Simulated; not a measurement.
**CaMg2O3: a trial structure relaxed**

Where does this trial cell of CaMg2O3 go when cell and atoms are let free?

Computed with an electronic-structure code (DFT PBE, scalar-relativistic, plane waves, PAW, unless a step's input says otherwise).

2 further runs of the same task are left out: 1 that didn't finish, 1 set aside as unsound or not needed.

### 1 Starting point

The structure is orthorhombic, space group Cmmm (No. 65). The conventional cell has a = 4.559 Å, b = 9.801 Å, c = 3.577 Å, α = 90.00°, β = 90.00°, γ = 90.00°. Ca (site symmetry mmm) is surrounded by 6 O at 2.27 to 2.28 Å. Mg (site symmetry m2m) has 5 O at 1.93 to 2.38 Å as nearest neighbours. O (site symmetry mmm) is surrounded by 2 Ca at 2.28 Å and 4 Mg at 2.38 Å. O (site symmetry m2m) is surrounded by 3 Mg at 1.93 to 2.29 Å and 2 Ca at 2.27 Å.

Structure file:

```cif
data_structure
_symmetry_space_group_name_H-M 'Cmmm'
_symmetry_Int_Tables_number 65
_cell_length_a 4.5589
_cell_length_b 9.8013
_cell_length_c 3.5775
_cell_angle_alpha 90.000
_cell_angle_beta 90.000
_cell_angle_gamma 90.000
_cell_volume 159.85
loop_
_atom_site_label
_atom_site_type_symbol
_atom_site_symmetry_multiplicity
_atom_site_Wyckoff_symbol
_atom_site_fract_x
_atom_site_fract_y
_atom_site_fract_z
_atom_site_occupancy
Ca1 Ca 2 a 0.00000 0.00000 0.00000 1
Mg1 Mg 4 j 0.00000 0.34050 0.50000 1
O1 O 2 b 0.50000 0.00000 0.00000 1
O2 O 4 j 0.00000 0.14310 0.50000 1
```

Recipe of the guess: species swapped into a database cell of Li2PrO3 (Cmmm, No. 65), with Mg on the Li sites and Ca on the Pr sites. Its size is a rough estimate.

### 2 A first look at the guess

File input.yaml:

```yaml
crystal:
  lattice:
    - [2.27942837, -4.90064293, 0.0]
    - [2.27942837, 4.90064293, 0.0]
    - [0.0, 0.0, 3.57746887]
  atoms:
    - { symbol: Ca, position: [0.0, 0.0, 0.0] }
    - { symbol: Mg, position: [0.6595, 0.3405, 0.5] }
    - { symbol: Mg, position: [0.3405, 0.6595, 0.5] }
    - { symbol: O, position: [0.5, 0.5, 0.0] }
    - { symbol: O, position: [0.85689999, 0.14310001, 0.5] }
    - { symbol: O, position: [0.14310001, 0.85689999, 0.5] }
basis:
  ecutwfc: 420
kpoints:
  mp_grid: { grid: [4, 4, 6] }
hamiltonian:
  xc: pbe
scf:
  occupations: { method: gaussian, width: 0.1 }
  lower_state_search: "off"
output:
  forces: true
  stress: true
  eigenvalues: true
```

Run with:

```sh
> dft run input.yaml --threads 1 --pin off --max-ram 2560MiB --backend cpu --events-out ev --progress --plain --runs-dir out
```

The log of the run, cut to the lines that bear on the results:

```text
[...]
SCF converged after 7 iterations
Free energy (F): -7374.266329 eV
[...]
E sigma→0 (E₀):  -7374.266329 eV
Fermi energy:    6.906398 eV
[...]
--- Forces (eV/Å), atoms counted from 1 ---
  atom   1  Ca    -0.00000000     0.00000000     0.00000000
  atom   2  Mg     0.00000000     1.35178437    -0.00000000
  atom   3  Mg    -0.00000000    -1.35178437     0.00000000
  atom   4  O      0.00000000    -0.00000000     0.00000000
  atom   5  O      0.00000000     1.48107492     0.00000000
  atom   6  O     -0.00000000    -1.48107492    -0.00000000
[...]
--- Stress (GPa, compression-positive) ---
       -5.630896       0.000000       0.000000
        0.000000       1.491779       0.000000
        0.000000       0.000000      -3.264681
  P = ⅓ Tr σ = -2.4679 GPa (-24.679 kbar)
--- Band table (eV; the first three rows and the last of 28) ---
[...]
```

It took 6.7 s on 1 thread of Arm Neoverse N1, shared host; peak memory 0.35 GiB.

From the probe: pressure -2.5 GPa, largest force 1.48 eV/Å, gap on this mesh 2.23 eV. A cheap, loose relaxation comes first.

(Part 1 of 4 ends here.)
